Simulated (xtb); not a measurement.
**GFN0-xTB run of AlGeH4OF (SMILES [OH][Al]([F])[GeH3])**

Aim: a structure relaxation of AlGeH4OF. 

The calculation is run with xtb 6.7.1.

4 further runs of the same task are left out: 4 set aside as unsound or not needed.

### 1 The molecule

AlGeH4OF: 8 atoms, total charge 0, spin state singlet. SMILES: `[OH][Al]([F])[GeH3]`. All atoms were displaced at random from a relaxed shape. The run starts from this shape.

Bond lengths: O1–Al2 1.652 Å, Al2–F3 1.607 Å, Al2–Ge4 2.351 Å, O1–H5 0.960 Å, Ge4–H6 1.452 Å, Ge4–H7 1.596 Å, Ge4–H8 1.578 Å. Angles: O1–Al2–F3 121.9°, O1–Al2–Ge4 115.5°, F3–Al2–Ge4 122.6°, Al2–O1–H5 171.0°, Al2–Ge4–H6 117.7°, Al2–Ge4–H7 116.2°, Al2–Ge4–H8 117.5°, H6–Ge4–H7 101.7°, H6–Ge4–H8 99.9°, H7–Ge4–H8 100.9°.

### 2 A geometry optimisation at GFN0-xTB

start.xyz reads:

```xyz
8

O      1.678920     1.368200    -0.212240
Al     1.022360     0.054260     0.543970
F      1.820010    -0.758270     1.678320
Ge    -1.138390    -0.547090    -0.162110
H      2.092310     2.036850    -0.764090
H     -2.177250     0.465230    -0.090590
H     -1.273660    -1.045230    -1.671930
H     -1.853440    -1.725930     0.605110
```

Run with:

```
$ xtb start.xyz --gfn 0 -o vtight -P 1 | tee start.out
```

Standard output:

```text
* xtb version 6.7.1
[...]
          :  # basis functions                  36          :
[...]
          :  # electrons                        24          :
[...]
 Zeroth order Hamiltonian       ...        0 min,  0.001 sec ( 12.250%)
[...]
   *** GEOMETRY OPTIMIZATION CONVERGED AFTER 22 ITERATIONS ***
[...]
         ::                     SUMMARY                     ::
         :::::::::::::::::::::::::::::::::::::::::::::::::::::
         :: total energy             -12.804962687561 Eh    ::
         :: gradient norm              0.000218591101 Eh/a0 ::
         :: HOMO-LUMO gap              4.709382749374 eV    ::
         ::.................................................::
         :: H0 energy                -12.712810881485 Eh    ::
         :: repulsion energy           0.079627615545 Eh    ::
         :: electrostat energy        -0.170352992086 Eh    ::
         :: -> Gsolv                   0.000000000000 Eh    ::
         ::    -> Gsasa                0.000000000000 Eh    ::
         ::    -> Gshift               0.000000000000 Eh    ::
         :: dispersion energy         -0.001426429535 Eh    ::
         :: short-range corr.         -0.000000000000 Eh    ::
         :: add. restraining           0.000000000000 Eh    ::
         :: total charge               0.000000000000 e     ::
         :::::::::::::::::::::::::::::::::::::::::::::::::::::
[...]
        12        2.0000           -0.4282281             -11.6527 (HOMO)
        13                         -0.2551614              -6.9433 (LUMO)
[...]
     #   Z          covCN         q      C6AA      α(0)
     1   8 O        1.542    -0.697    27.495     7.087
     2  13 Al       2.309     0.371   153.565    25.325
     3   9 F        0.672    -0.259    11.934     3.981
     4  32 Ge       3.692     0.554   175.647    23.642
     5   1 H        0.807     0.366     0.552     1.167
     6   1 H        0.930    -0.112     6.006     3.832
     7   1 H        0.930    -0.112     6.014     3.834
     8   1 H        0.930    -0.111     5.959     3.817
[...]
     #   Z sym  total        # sym  WBO       # sym  WBO       # sym  WBO
 ---------------------------------------------------------------------------
     1   8 O    2.197 --     2 Al   1.173     5 H    0.980
     2  13 Al   2.991 --     1 O    1.173     3 F    0.875     4 Ge   0.787
     3   9 F    0.906 --     2 Al   0.875
     4  32 Ge   3.491 --     6 H    0.896     8 H    0.895     7 H    0.894
                             2 Al   0.787
     5   1 H    0.977 --     1 O    0.980
     6   1 H    0.961 --     4 Ge   0.896
     7   1 H    0.961 --     4 Ge   0.894
     8   1 H    0.959 --     4 Ge   0.895
 ---------------------------------------------------------------------------
[...]
          | TOTAL ENERGY              -12.804962687561 Eh   |
          | GRADIENT NORM               0.000218591101 Eh/α |
          | HOMO-LUMO GAP               4.709382749374 eV   |
           -------------------------------------------------
[...]
```

Standard error:

```text
normal termination of xtb
```

It also wrote xtbopt.xyz:

```text
8
 energy: -12.804962687561 gnorm: 0.000218591101 xtb: 6.7.1
O            1.78131682256881        1.49524968386779       -0.24803132773613
Al           1.03300830782608        0.20146997606703        0.36939571843321
F            1.81150345018904       -0.76317242324639        1.50091186017080
Ge          -1.16945841511034       -0.59990854601924       -0.17838817863947
H            2.37965177898150        2.19352808780947       -0.47066307297439
H           -2.40583181205972        0.30025479618901       -0.21609900000959
H           -1.45042616867607       -1.28945732544990       -1.51504854903766
H           -1.80890396371906       -1.68994424921818        0.68436254979272
```

Wall time 0.2 s (1 thread of Intel Xeon at 2.50GHz (Skylake/Cascade Lake), shared host).

Step by step:

```
step  energy from the first frame kept (eV)
   0                                 0.0000
   1                                -0.2213
   2                                -0.2501
   3                                -0.2709
   4                                -0.2775
   5                                -0.2824
   6                                -0.2851
   7                                -0.2874
   8                                -0.2901
   9                                -0.2916
  10                                -0.2925
  11                                -0.2930
  12                                -0.2934
  13                                -0.2937
  14                                -0.2944
  15                                -0.2947
  16                                -0.2949
  17                                -0.2950
  18                                -0.2950
  19                                -0.2950
  20                                -0.2950
  21                                -0.2950
```

After the run. Bond lengths: O1–Al2 1.617 Å, Al2–F3 1.678 Å, Al2–Ge4 2.407 Å, O1–H5 0.946 Å, Ge4–H6 1.530 Å, Ge4–H7 1.530 Å, Ge4–H8 1.530 Å. Angles: O1–Al2–F3 120.2°, O1–Al2–Ge4 127.1°, F3–Al2–Ge4 112.7°, Al2–O1–H5 166.6°, Al2–Ge4–H6 123.3°, Al2–Ge4–H7 121.1°, Al2–Ge4–H8 119.4°, H6–Ge4–H7 95.5°, H6–Ge4–H8 95.5°, H7–Ge4–H8 95.4°.

### 3 Results

Level: GFN0-xTB.

| quantity | value |
| --- | --- |
| total energy at the end | -12.80496 Eh |
| dipole moment | 4.86 D |
| HOMO energy | -11.65 eV |
| LUMO energy | -6.94 eV |
| HOMO–LUMO gap | 4.71 eV |
| dispersion energy | -3.75 kJ/mol |
| mean polarisability (D4 model) | 72.7 bohr³ |

What this shows: At the final geometry: Bond lengths: O1–Al2 1.617 Å, Al2–F3 1.678 Å, Al2–Ge4 2.407 Å, O1–H5 0.946 Å, Ge4–H6 1.530 Å, Ge4–H7 1.530 Å, Ge4–H8 1.530 Å. Angles: O1–Al2–F3 120.2°, O1–Al2–Ge4 127.1°, F3–Al2–Ge4 112.7°, Al2–O1–H5 166.6°, Al2–Ge4–H6 123.3°, Al2–Ge4–H7 121.1°, Al2–Ge4–H8 119.4°, H6–Ge4–H7 95.5°, H6–Ge4–H8 95.5°, H7–Ge4–H8 95.4°. The optimisation took 22 steps and changed the energy by -0.295 eV.
